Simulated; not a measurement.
# Na6Yb: what a guessed cell relaxes into, part 3 of 3

Aim: relax a trial structure of Na6Yb and see where it ends.

DFT PBE, scalar-relativistic, plane waves, PAW. Earlier steps stand in the parts before.

**4. Full relaxation**

The end of the coarse run is made exact in the group found at a tolerance of 0.06 Å and reduced to its primitive cell.

Input file input.yaml:

```yaml
crystal:
  lattice:
    - [7.8047455711, 0.0, 0.0]
    - [0.0, 7.8047455711, 0.0]
    - [0.0, 0.0, 7.8047455711]
  atoms:
    - { symbol: Na, position: [0.1933821682, 0.5, 0.5] }
    - { symbol: Na, position: [0.5, 0.1933821682, 0.5] }
    - { symbol: Na, position: [0.8066178318, 0.5, 0.5] }
    - { symbol: Na, position: [0.5, 0.8066178318, 0.5] }
    - { symbol: Na, position: [0.5, 0.5, 0.1933821682] }
    - { symbol: Na, position: [0.5, 0.5, 0.8066178318] }
    - { symbol: Yb, position: [0.0, 0.0, 0.0] }
basis:
  ecutwfc: 420
kpoints:
  mp_grid: { grid: [6, 6, 6] }
hamiltonian:
  xc: pbe
scf:
  occupations: { method: gaussian, width: 0.1 }
output:
  forces: true
  stress: true
  eigenvalues: true
relax:
  adjacent_minimum: "off"
  f_tol: 0.01
  max_steps: 80
  cell: { stress_tol: 0.05 }
```

Launch:

```bash
> dft run input.yaml --threads 1 --pin off --max-ram 2048MiB --backend cpu --events-out ev --progress --plain --runs-dir out
```

The program printed, cut to the lines that bear on the results:

```text
Warning: RAYON_NUM_THREADS=1 ignored (pool sized by the plan → 1); use --threads N
[...]
Pseudopotentials: kind: paw
Pseudopotential: Na, paw, valence charge 9, recommended cutoff 420 eV (normal), Na.paw
Pseudopotential: Yb, paw, valence charge 24, recommended cutoff 420 eV (normal), Yb.paw
Functional definition: PBE
[...]
Crystal: 7 atoms, lattice volume = 475.419 Å³
[...]
  cell:  # Å, volume = 475.4187 Å³
    - [7.8047455711, 0.0, 0.0]
    - [0.0, 7.8047455711, 0.0]
    - [0.0, 0.0, 7.8047455711]
  atoms:
    - { symbol: Na, position: [0.19338216820000004, 0.5, 0.5] }
    - { symbol: Na, position: [0.5, 0.19338216820000004, 0.5] }
    - { symbol: Na, position: [0.8066178318, 0.5, 0.5] }
    - { symbol: Na, position: [0.5, 0.8066178318, 0.5] }
    - { symbol: Na, position: [0.5, 0.5, 0.19338216820000004] }
    - { symbol: Na, position: [0.5, 0.5, 0.8066178318] }
    - { symbol: Yb, position: [0.0, 0.0, 0.0] }
```

It took 81 s on 1 thread of Arm Neoverse V1, shared host; peak memory 0.73 GiB.

Step by step:

```csv
step,energy from step 1 (eV/cell),largest force component (eV/Å),pressure (GPa),volume (Å³)
1,0.0000,0.0010,0.00,475.42
2,0.0000,0.0010,0.00,475.42
```

Step 1 is the start. Step 2 repeats the geometry before it on a plane-wave basis chosen anew for that cell, so its energy need not be comparable with the rows above.

|  | before | after | change |
| --- | --- | --- | --- |
| a (Å) | 7.805 | 7.805 | 0.0 % |
| b (Å) | 7.805 | 7.805 | 0.0 % |
| c (Å) | 7.805 | 7.805 | 0.0 % |
| volume (Å³/atom) | 67.92 | 67.92 | 0.0 % |
| shortest distance (Å) | 3.019 | 3.019 | 0.0 % |
| space group (0.01 Å) | Pm-3m | Pm-3m | same |

The run keeps the 48 symmetry operations of the start, so it could not have lowered the symmetry.

**5. A run with other settings**

input.yaml: that of step 4 with these lines changed.

```diff
@@ -15,2 +15,3 @@
   ecutwfc: 420
+  ecutrho_ratio: 2
 kpoints:
@@ -21,6 +22,7 @@
   occupations: { method: gaussian, width: 0.1 }
+  max_iter: 75
 output:
   forces: true
+  eigenvalues: true
   stress: true
-  eigenvalues: true
 relax:
```

Launch:

```bash
> dft run input.yaml --threads 1 --pin off --max-ram 2048MiB --backend cpu --events-out ev --progress --plain --runs-dir out
```

The program printed, cut to the lines that bear on the results:

```text
Warning: basis.ecutrho_ratio = 2 (ecutrho = 840 eV) is below the records' recommended 1680 eV
settings of this run that can trade accuracy for cost: basis.ecutrho_ratio < 4. Do not mix this run's numbers with those of runs without the same settings; the input reference describes each key
Warning: RAYON_NUM_THREADS=1 ignored (pool sized by the plan → 1); use --threads N
[...]
[... 2 set-up lines as earlier in the session ...]
[...]
    - [0.0, 0.0, 7.8047455711]
  atoms:
    - { symbol: Na, position: [0.19338216820000004, 0.5, 0.5] }
    - { symbol: Na, position: [0.5, 0.19338216820000004, 0.5] }
    - { symbol: Na, position: [0.8066178318, 0.5, 0.5] }
    - { symbol: Na, position: [0.5, 0.8066178318, 0.5] }
    - { symbol: Na, position: [0.5, 0.5, 0.19338216820000004] }
    - { symbol: Na, position: [0.5, 0.5, 0.8066178318] }
    - { symbol: Yb, position: [0.0, 0.0, 0.0] }
settings of this run that can trade accuracy for cost: basis.ecutrho_ratio < 4. Do not mix this run's numbers with those of runs without the same settings; the input reference describes each key
```

It took 1.8 min on 1 thread of Arm Neoverse V1, shared host; peak memory 0.74 GiB.

**6. Can this result be trusted?**

This run ends as converged, with warnings (cutoff below recommended). Its log warns: «basis.ecutrho_ratio = 2 (ecutrho = 840 eV) is below the records' recommended 1680 eV»

Look at the input: basis.ecutrho_ratio is 2. The density grid can't hold the products of the orbitals.

To undo it: delete basis.ecutrho_ratio (the default then holds).

```tsv
run	ending	energy change	pressure (GPa)	gap (eV)	force (eV/Å)	cycles	time
step 4	converged	0	0.0	0.00	0.00	-	81 s
altered	converged	-1.0 meV/atom	0.0	0.00	0.00	-	1.8 min
```

Changing the numerical grids moves the energy by -1.0 meV/atom. The log warns that the cutoff is under what these potentials recommend, so the shift holds truncation error.

**7. Outcome**

The summary covers parts 1 to 3. Changes of volume or cell count from the first structure of part 1.

| quantity | value |
| --- | --- |
| symmetry at the end (tolerance 0.05 Å) | space group Pm-3m (No. 221) |
| conventional cell | a = 7.805 Å, b = 7.805 Å, c = 7.805 Å, α = 90.00°, β = 90.00°, γ = 90.00° |
| volume | 67.92 Å³/atom |
| energy over the elements | +0.52 eV/atom |
| gap on the mesh | none (metal) |

**Reading.** The space group Pm-3m (No. 221) is kept, and the volume per atom grows by 227.2 % from the first guess. The formation energy is positive, so the separate elements lie lower. No finished test with a distortion of lower symmetry is shown, so the end may be a saddle point. The runs treat Yb without spin-orbit coupling. Where the f shell of Ce or Yb is open, it has no Hubbard U here, which places its levels poorly.
